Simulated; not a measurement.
# Cs3Sc: a trial structure relaxed, part 4 of 4

Where does this trial cell of Cs3Sc go when cell and atoms are let free?

DFT PBE, scalar-relativistic, plane waves, PAW. Earlier steps stand in the parts before.

### Step 6. Changing settings: preconditioner none

File input.yaml:

```yaml
crystal:
  lattice:
    - [6.7372235881, 0.0, 0.0]
    - [0.0, 6.7372235881, 0.0]
    - [0.0, 0.0, 6.7372235881]
  atoms:
    - { symbol: Cs, position: [0.0, 0.5, 0.5] }
    - { symbol: Cs, position: [0.5, 0.0, 0.5] }
    - { symbol: Cs, position: [0.5, 0.5, 0.0] }
    - { symbol: Sc, position: [0.0, 0.0, 0.0], spin: 1.49 }
basis:
  ecutwfc: 420
kpoints:
  mp_grid: { grid: [8, 8, 8] }
hamiltonian:
  xc: pbe
scf:
  occupations: { method: gaussian, width: 0.1 }
  mixing: { preconditioner: none }
output:
  forces: true
  eigenvalues: true
  stress: true
magnetization:
  spin_polarized: true
```

Started as:

```sh
$ dft run input.yaml --threads 1 --pin off --max-ram 2048MiB --backend cpu --events-out ev --progress --plain --runs-dir out
```

Log:

```text
Warning: where an SCF of this run starts from atoms to list the orders of its open shells, Sc (site 3, from 0) starts with 1.00 μB on its 3d shell, in the place of the 1.49 μB that the deck gives it: its open shells can hold no more by Hund's first rule. To start from spheres of the given moment, type scf.initial_density.shell_occupations: []
Warning: RAYON_NUM_THREADS=1 ignored (pool sized by the plan → 1); use --threads N
Engine: dft, aarch64-unknown-linux-gnu
Pseudopotentials: kind: paw
Pseudopotential: Cs, paw, valence charge 9, recommended cutoff 420 eV (normal), Cs.paw
Pseudopotential: Sc, paw, valence charge 11, recommended cutoff 420 eV (normal), Sc.paw
Functional definition: PBE
  parameter kappa = 0.804
  parameter beta = 0.06672455060314922
  exchange = pbe_x(kappa = kappa, mu = beta*pi^2/3)
  correlation = pbe_c(beta = beta)
Crystal: 4 atoms, lattice volume = 305.804 Å³
Basis set: ecut = 420 eV, 6031 PW (Γ), exchange–correlation on 96×96×96 points (8 copies of the dense FFT grid, shifted against one another)
Bands: 24, of which v1, the nominal top of the filled ones, is band 19 counted from 1 (18 counted from 0)
Symmetry: 48 space group operations
Space group: Pm-3m (ITA 221), of the structure as read, at distance tolerance 6.7e-5 Å
Magnetic group: BNS 221.92 (UNI 1594), of the structure as read, at distance tolerance 6.7e-5 Å
k-points: 35 of 512
Non-local potential: Cs, projectors of the file, l = 0: 3, l = 1: 2, l = 2: 2, l = 3: 2
Non-local potential: Sc, projectors of the file, l = 0: 3, l = 1: 2, l = 2: 3, l = 3: 1
PAW form: soft (Blöchl's): semilocal exchange-correlation on the pseudo side does not see the compensation charge
PAW one-centre angular grid: Cs, 194 points (default); XC on 64 Gauss nodes
PAW one-centre angular grid: Sc, 590 points (default); XC on 64 Gauss nodes
Initial density: superposition of atomic densities (chi_scale 0.1, normalization cell, long waves kept (reshape's long-wave potential 0.00 eV rms))
Starting moments: Σ|m| = 1.49 μB on 1 of 4 sites
Initial wavefunctions: pseudopotential atomic-orbital guess
Functional: x = pbe(κ = 0.804, μ = 0.2195149727645171), c = pbe(β = 0.06672455060314922)
SCF iter   1: F=—  HF=-19145.505812 eV  |F-HF|=—  |Δ(HF+E_count)|=         —  Δρ=1.66e-2 (↑1.66e-2 ↓2.19e-3)  dr2=2.96e0  dr2_m=1.54e-1  M=0.726 μB ∫|m|=0.726 μB  β_m=0.30  ethr=3.10e-3  ⟨swp⟩=7.0  Hψ=8827  notcnv=0
Mixer restart at iter 1: flushing history
SCF iter   2: F=—  HF=-19145.256545 eV  |F-HF|=—  |Δ(HF+E_count)|=   2.49e-1  Δρ=1.72e-2 (↑1.72e-2 ↓2.31e-3)  dr2=2.61e0  dr2_m=2.13e-1  M=2.014 μB ∫|m|=2.014 μB  β_m=0.23  ethr=3.10e-3  ⟨swp⟩=7.1  Hψ=14889  notcnv=0
automatic band count: the SCF goes on with 28 bands, as 24 were too few: the levels above may hold too much charge
SCF iter   3: F=—  HF=-19145.337354 eV  |F-HF|=—  |Δ(HF+E_count)|=   8.08e-2  Δρ=2.81e-3 (↑2.81e-3 ↓1.20e-3)  dr2=3.72e-2  dr2_m=8.10e-3  M=1.519 μB ∫|m|=1.519 μB  β_m=0.51  ethr=3.10e-3  ⟨swp⟩=3.0  Hψ=3477  notcnv=0  defer=80
SCF iter   4: F=—  HF=-19145.415477 eV  |F-HF|=—  |Δ(HF+E_count)|=   7.81e-2  Δρ=3.67e-3 (↑3.67e-3 ↓9.79e-4)  dr2=1.61e-2  dr2_m=1.25e-2  M=1.745 μB ∫|m|=1.756 μB  β_m=0.75  ethr=9.78e-5  ⟨swp⟩=2.9  Hψ=3902  notcnv=0  defer=91
SCF iter   5: F=—  HF=-19145.451252 eV  |F-HF|=—  |Δ(HF+E_count)|=   3.58e-2  Δρ=4.06e-3 (↑4.06e-3 ↓5.93e-4)  dr2=6.93e-2  dr2_m=1.38e-2  M=1.906 μB ∫|m|=1.941 μB  β_m=0.33  ethr=4.23e-5  ⟨swp⟩=2.0  Hψ=3673  notcnv=0  defer=91  recentre
SCF iter   6: F=—  HF=-19145.458464 eV  |F-HF|=—  |Δ(HF+E_count)|=   7.21e-3  Δρ=1.74e-3 (↑1.74e-3 ↓5.24e-4)  dr2=3.72e-3  dr2_m=2.95e-3  M=1.826 μB ∫|m|=1.881 μB  β_m=0.69  ethr=4.23e-5  ⟨swp⟩=2.0  Hψ=2628  notcnv=0  defer=91
SCF iter   7: F=—  HF=-19145.473645 eV  |F-HF|=—  |Δ(HF+E_count)|=   1.52e-2  Δρ=2.68e-3 (↑2.68e-3 ↓4.11e-4)  dr2=6.75e-3  dr2_m=5.31e-3  M=1.990 μB ∫|m|=2.157 μB  β_m=0.71  ethr=9.79e-6  ⟨swp⟩=3.1  Hψ=4299  notcnv=0  defer=91
SCF iter   8: F=—  HF=-19145.479705 eV  |F-HF|=—  |Δ(HF+E_count)|=   6.06e-3  Δρ=8.50e-4 (↑8.50e-4 ↓2.13e-4)  dr2=1.35e-3  dr2_m=5.31e-4  M=1.975 μB ∫|m|=2.126 μB  β_m=0.86  ethr=9.79e-6  ⟨swp⟩=2.1  Hψ=3770  notcnv=0  defer=87
SCF iter   9: F=—  HF=-19145.481011 eV  |F-HF|=—  |Δ(HF+E_count)|=   1.31e-3  Δρ=1.94e-4 (↑1.94e-4 ↓9.16e-5)  dr2=9.00e-5  dr2_m=3.75e-5  M=1.968 μB ∫|m|=2.138 μB  β_m=0.93  ethr=3.56e-6  ⟨swp⟩=2.0  Hψ=3320  notcnv=0  defer=86
SCF iter  10: F=—  HF=-19145.481595 eV  |F-HF|=—  |Δ(HF+E_count)|=   5.84e-4  Δρ=1.20e-4 (↑1.20e-4 ↓4.18e-5)  dr2=4.20e-5  dr2_m=1.42e-5  M=1.978 μB ∫|m|=2.182 μB  β_m=0.96  ethr=2.37e-7  ⟨swp⟩=3.0  Hψ=3520  notcnv=0  defer=86
SCF iter  11: F=—  HF=-19145.481739 eV  |F-HF|=—  |Δ(HF+E_count)|=   1.44e-4  Δρ=3.64e-5 (↑3.64e-5 ↓1.30e-5)  dr2=2.39e-6  dr2_m=1.30e-6  M=1.983 μB ∫|m|=2.209 μB  β_m=0.98  ethr=1.10e-7  ⟨swp⟩=2.9  Hψ=3493  notcnv=0  defer=85
SCF iter  12: F=—  HF=-19145.481759 eV  |F-HF|=—  |Δ(HF+E_count)|=   2.01e-5  Δρ=5.30e-6 (↑5.30e-6 ↓3.29e-6)  dr2=1.28e-7  dr2_m=4.49e-8  M=1.984 μB ∫|m|=2.218 μB  β_m=0.99  ethr=6.30e-9  ⟨swp⟩=3.1  Hψ=3587  notcnv=0  defer=85
SCF iter  13: F=—  HF=-19145.481761 eV  |F-HF|=—  |Δ(HF+E_count)|=   1.56e-6  Δρ=7.11e-6 (↑7.11e-6 ↓2.92e-6)  dr2=2.33e-7  dr2_m=5.01e-8  M=1.984 μB ∫|m|=2.220 μB  β_m=0.99  ethr=3.37e-10  ⟨swp⟩=3.1  Hψ=3495  notcnv=0  defer=85
SCF iter  14: F=—  HF=-19145.481761 eV  |F-HF|=—  |Δ(HF+E_count)|=   5.22e-7  Δρ=3.75e-6 (↑3.75e-6 ↓7.75e-7)  dr2=1.04e-7  dr2_m=1.10e-8  M=1.984 μB ∫|m|=2.222 μB  β_m=0.99  ethr=3.37e-10  ⟨swp⟩=3.0  Hψ=2983  notcnv=0  defer=85
SCF iter  15: F=—  HF=-19145.481761 eV  |F-HF|=—  |Δ(HF+E_count)|=   4.85e-8  Δρ=8.15e-7 (↑8.15e-7 ↓1.81e-7)  dr2=4.90e-9  dr2_m=5.38e-10  M=1.984 μB ∫|m|=2.222 μB  β_m=0.97  ethr=2.73e-10  ⟨swp⟩=2.1  Hψ=2621  notcnv=0  defer=85
SCF iter  16: F=-19145.481761 eV  HF=-19145.481761 eV  |F-HF|=1.09e-10  |Δ(HF+E_count)|=   2.07e-9  Δρ=1.99e-7 (↑1.99e-7 ↓5.36e-8)  dr2=2.53e-10  dr2_m=2.85e-11  M=1.984 μB ∫|m|=2.222 μB  ethr=1.29e-11  ⟨swp⟩=8.5  Hψ=8360  notcnv=0
SCF 1 converged in 16 iterations: F = -19145.481761 eV  dr2 = 2.53e-10
Bands: 28, of which v1, the nominal top of the filled ones, is band 19 counted from 1 (18 counted from 0)
Symmetry: 6 space group operations
k-points: 90 of 512
Initial density: read from a saved state, or passed on in memory by an earlier SCF of this step, an earlier step, the calling program or the single point that the run made first
Starting moments: Σ|m| = 1.49 μB on 1 of 4 sites; this step starts from the density that it was given
Initial wavefunctions: those read from a saved state, or passed on in memory by an earlier step or the calling program
iter 1 solved again at ethr=1.00e-12 eV; its pass at ethr=2.63e-6 eV (dr2=2.57e-10 eV) is discarded
SCF iter   1: F=—  HF=-19145.481761 eV  |F-HF|=—  |Δ(HF+E_count)|=         —  Δρ=2.00e-7 (↑2.00e-7 ↓5.34e-8)  dr2=2.58e-10  dr2_m=2.87e-11  M=1.984 μB ∫|m|=2.222 μB  ethr=1.00e-12  ⟨swp⟩=1.0  Hψ=29610  notcnv=0
SCF iter   2: F=-19145.481761 eV  HF=-19145.481761 eV  |F-HF|=2.54e-8  |Δ(HF+E_count)|=   2.23e-9  Δρ=1.86e-6 (↑1.86e-6 ↓1.30e-7)  dr2=2.89e-8  dr2_m=2.31e-9  M=1.984 μB ∫|m|=2.222 μB  ethr=1.00e-12  ⟨swp⟩=1.0  Hψ=22048  notcnv=0
SCF 2 converged in 2 iterations: F = -19145.481761 eV  dr2 = 2.89e-8
SCF converged after 16 iterations
Magnetization: 1.9842 μB (19.9921 up, 18.0079 down)
Absolute magnetization: 2.2221 μB (∫|ρ↑−ρ↓|, with the PAW one-centre terms)
Spin contamination: 0.0712 ħ² per cell (⟨S²⟩ above its minimum at these occupations)
Per-site moments (μB) at R_I (Å): [(0.056198808303174586, 1.9651238002751326), (0.0561988083031747, 1.9651238002751326), (0.056198808303174946, 1.9651238002751326), (1.3432202457739675, 1.9651238002751326)]
Free energy (F): -19145.481761 eV
Harris-Foulkes:  -19145.481761 eV  (|F-HF|=1.09e-10)
Internal energy: -19145.457013 eV  (E = F + TS)
E sigma→0 (E₀):  -19145.469387 eV
Entropy (-TS):   -0.024748 eV (-6.187 meV/atom)
Fermi energy:    3.510836 eV
--- Per-component energies (eV) ---
  E_band       = -474.382797
  E_kinetic    = 680.472386
  E_local      = -2247.407269  (includes V_loc(G=0)·N_el)
  E_nonlocal   = 177.948599
  E_hartree    = 797.489149
  E_xc         = -621.024134
  E_vxc        = -500.212508  (∫ρ·V_xc dr)
  E_paw        = -16156.924918  (= ΣΔE_a)
  E_vpaw       = -180.162959  (= ΣTr[D̂ρ^β])
  E_aug_tail   = 0.000006  (compensation charges beyond the density's cutoff)
  E_ewald      = -1776.010833
  E_smearing   = -0.024748  (= −TS)
  E_closure    = -0.000000  (closes the sum)
  Σ components = -19145.481761   (vs F -19145.481761, Δ=0.00e0)
--- Forces (eV/Å), atoms counted from 1 ---
  atom   1  Cs     0.00000000    -0.00000000    -0.00000000
  atom   2  Cs     0.00000000    -0.00000000    -0.00000000
  atom   3  Cs     0.00000000     0.00000000     0.00000000
  atom   4  Sc    -0.00000000     0.00000000     0.00000000
  max |Σ_I F_I| component: 1.11e-29 eV/Å
--- Stress (GPa, compression-positive) ---
        0.021083      -0.000000       0.000000
        0.000000       0.021083       0.000000
        0.000000       0.000000       0.021083
  P = ⅓ Tr σ = 0.0211 GPa (0.211 kbar)
--- Band table (eV; the first three rows and the last of 70) ---
  k-point 0 ↑: bands = ["-47.6136", "-26.2428", "-26.2428", "-26.2428", "-19.9663", "-19.9277", "-19.9277", "-6.9609", "-6.9609", "-6.9609", "-6.7248", "-6.7248", "-6.7248", "-6.6372", "-6.6372", "-6.6372", "0.9085", "3.0306", "3.0306", "3.3102", "3.7451", "3.7451", "3.7451", "4.8086", "4.8086", "4.8086", "5.0043", "5.0043"]
  k-point 1 ↑: bands = ["-47.6136", "-26.2428", "-26.2428", "-26.2428", "-19.9650", "-19.9290", "-19.9277", "-6.9541", "-6.9541", "-6.9507", "-6.7274", "-6.7274", "-6.7261", "-6.6519", "-6.6420", "-6.6420", "0.9745", "3.0298", "3.0635", "3.3431", "3.7586", "3.7619", "3.7619", "4.4056", "4.7090", "4.7090", "5.0478", "5.3299"]
  k-point 2 ↑: bands = ["-47.6136", "-26.2428", "-26.2428", "-26.2428", "-19.9614", "-19.9326", "-19.9276", "-6.9360", "-6.9360", "-6.9210", "-6.7360", "-6.7360", "-6.7294", "-6.6924", "-6.6531", "-6.6531", "1.1613", "2.9401", "3.1440", "3.4273", "3.7926", "3.8103", "3.8103", "4.0544", "4.5225", "4.5225", "5.1842", "5.3126"]
  k-point 34 ↓: bands = ["-46.7885", "-25.4121", "-25.4121", "-25.4121", "-19.9282", "-19.9282", "-19.9282", "-7.1124", "-6.8788", "-6.8788", "-6.8788", "-6.6757", "-6.6757", "-6.5937", "-6.5937", "-6.5937", "2.2934", "3.5781", "3.5781", "3.5781", "4.5324", "4.5324", "4.5324", "4.8101", "4.8101", "4.9523", "4.9523", "4.9523"]
```

Run time: 2.1 min. Hardware: 1 thread of Arm Neoverse V1, shared host; peak memory 1.2 GiB.

| run | ending | energy change | pressure (GPa) | gap (eV) | abs. moment (μB) | force (eV/Å) | cycles | time |
| --- | --- | --- | --- | --- | --- | --- | --- | --- |
| step 5 | converged | 0 | 0.0 | 0.00 | 2.22 | 0.00 | - | 3.3 min |
| variant | converged | 0.0 meV/atom | 0.0 | 0.00 | 2.22 | 0.00 | 16 | 2.1 min |

Same state: the changed mixing leaves the energy within 0.5 meV/atom.

### Step 7. Relaxation repeated from the relaxed cell

File input.yaml:

```yaml
crystal:
  lattice:
    - [6.7372235881, 0.0, 0.0]
    - [0.0, 6.7372235881, 0.0]
    - [0.0, 0.0, 6.7372235881]
  atoms:
    - { symbol: Cs, position: [0.0, 0.5, 0.5] }
    - { symbol: Cs, position: [0.5, 0.0, 0.5] }
    - { symbol: Cs, position: [0.5, 0.5, 0.0] }
    - { symbol: Sc, position: [0.0, 0.0, 0.0], spin: 1.48 }
basis:
  ecutwfc: 420
kpoints:
  mp_grid: { grid: [8, 8, 8] }
hamiltonian:
  xc: pbe
scf:
  occupations: { method: gaussian, width: 0.1 }
output:
  forces: true
  stress: true
  eigenvalues: true
  populations: true
magnetization:
  spin_polarized: true
relax:
  adjacent_minimum: "off"
  f_tol: 0.01
  max_steps: 80
  cell: { stress_tol: 0.05 }
```

Started as:

```sh
$ dft run input.yaml --threads 1 --pin off --max-ram 2048MiB --backend cpu --events-out ev --progress --plain --runs-dir out
```

Log, shortened:

```text
Warning: where an SCF of this run starts from atoms to list the orders of its open shells, Sc (site 3, from 0) starts with 1.00 μB on its 3d shell, in the place of the 1.48 μB that the deck gives it: its open shells can hold no more by Hund's first rule. To start from spheres of the given [...]
Warning: RAYON_NUM_THREADS=1 ignored (pool sized by the plan → 1); use --threads N
[...]
[... 3 set-up lines as earlier in the session ...]
[...]
  cell:  # Å, volume = 305.8038 Å³
    - [6.7372235881, 0.0, 0.0]
    - [0.0, 6.7372235881, 0.0]
    - [0.0, 0.0, 6.7372235881]
  atoms:
    - { symbol: Cs, position: [0.0, 0.49999999999999994, 0.49999999999999994] }
    - { symbol: Cs, position: [0.49999999999999994, 0.0, 0.49999999999999994] }
    - { symbol: Cs, position: [0.49999999999999994, 0.49999999999999994, 0.0] }
    - { symbol: Sc, position: [0.0, 0.0, 0.0] }
--- Löwdin populations: 4 sites ---
  site symbol       q [e]    m [muB]
     0     Cs      8.8252     0.1337
     1     Cs      8.8252     0.1337
     2     Cs      8.8252     0.1337
     3     Sc     11.0972     1.4094
  spilling = 0.011243 (of n_electrons = 38.000000)
```

It took 1.8 min on 1 thread of Arm Neoverse V1, shared host; peak memory 0.8 GiB.

Relaxation path:

| step | E - E(step 1) (eV/cell) | largest force component (eV/Å) | pressure (GPa) | volume (Å³) |
| --- | --- | --- | --- | --- |
| 1 | 0.0000 | 0.0000 | 0.02 | 305.80 |
| 2 | 0.0000 | 0.0000 | 0.02 | 305.80 |

Step 1 is the start. Step 2 repeats the geometry before it on a plane-wave basis chosen anew for that cell, so its energy need not be comparable with the rows above.

|  | before | after | change |
| --- | --- | --- | --- |
| a (Å) | 6.737 | 6.737 | 0.0 % |
| b (Å) | 6.737 | 6.737 | 0.0 % |
| c (Å) | 6.737 | 6.737 | 0.0 % |
| volume (Å³/atom) | 76.45 | 76.45 | 0.0 % |
| shortest distance (Å) | 4.764 | 4.764 | 0.0 % |
| space group (0.01 Å) | Pm-3m | Pm-3m | same |

The run keeps the 48 symmetry operations of the start, so it could not have lowered the symmetry.

By site:

| atom | moment in the atom's sphere (μB) | Löwdin electrons |
| --- | --- | --- |
| Cs1 | 0.06 | 8.83 |
| Cs2 | 0.06 | 8.83 |
| Cs3 | 0.06 | 8.83 |
| Sc4 | 1.34 | 11.10 |

The Löwdin counts miss 0.43 of the 38 electrons, which the atomic orbitals do not span, so they are no charges.

### Step 8. Outcome

The summary covers parts 1 to 4. Changes of volume or cell count from the first structure of part 1.

```
                              quantity                                                                      value
symmetry at the end (tolerance 0.05 Å)                                                space group Pm-3m (No. 221)
                     conventional cell  a = 6.737 Å, b = 6.737 Å, c = 6.737 Å, α = 90.00°, β = 90.00°, γ = 90.00°
                                volume                                                              76.45 Å³/atom
              energy over the elements                                                              +0.66 eV/atom
                       gap on the mesh                                                               none (metal)
                          total moment                                                               1.98 μB/cell
```

In words: The space group Pm-3m (No. 221) is kept, and the volume per atom grows by 68.2 % from the first guess. With a positive formation energy it can't be a ground state. No finished test with a distortion of lower symmetry is shown, so the end may be a saddle point. Other magnetic orders were not searched.
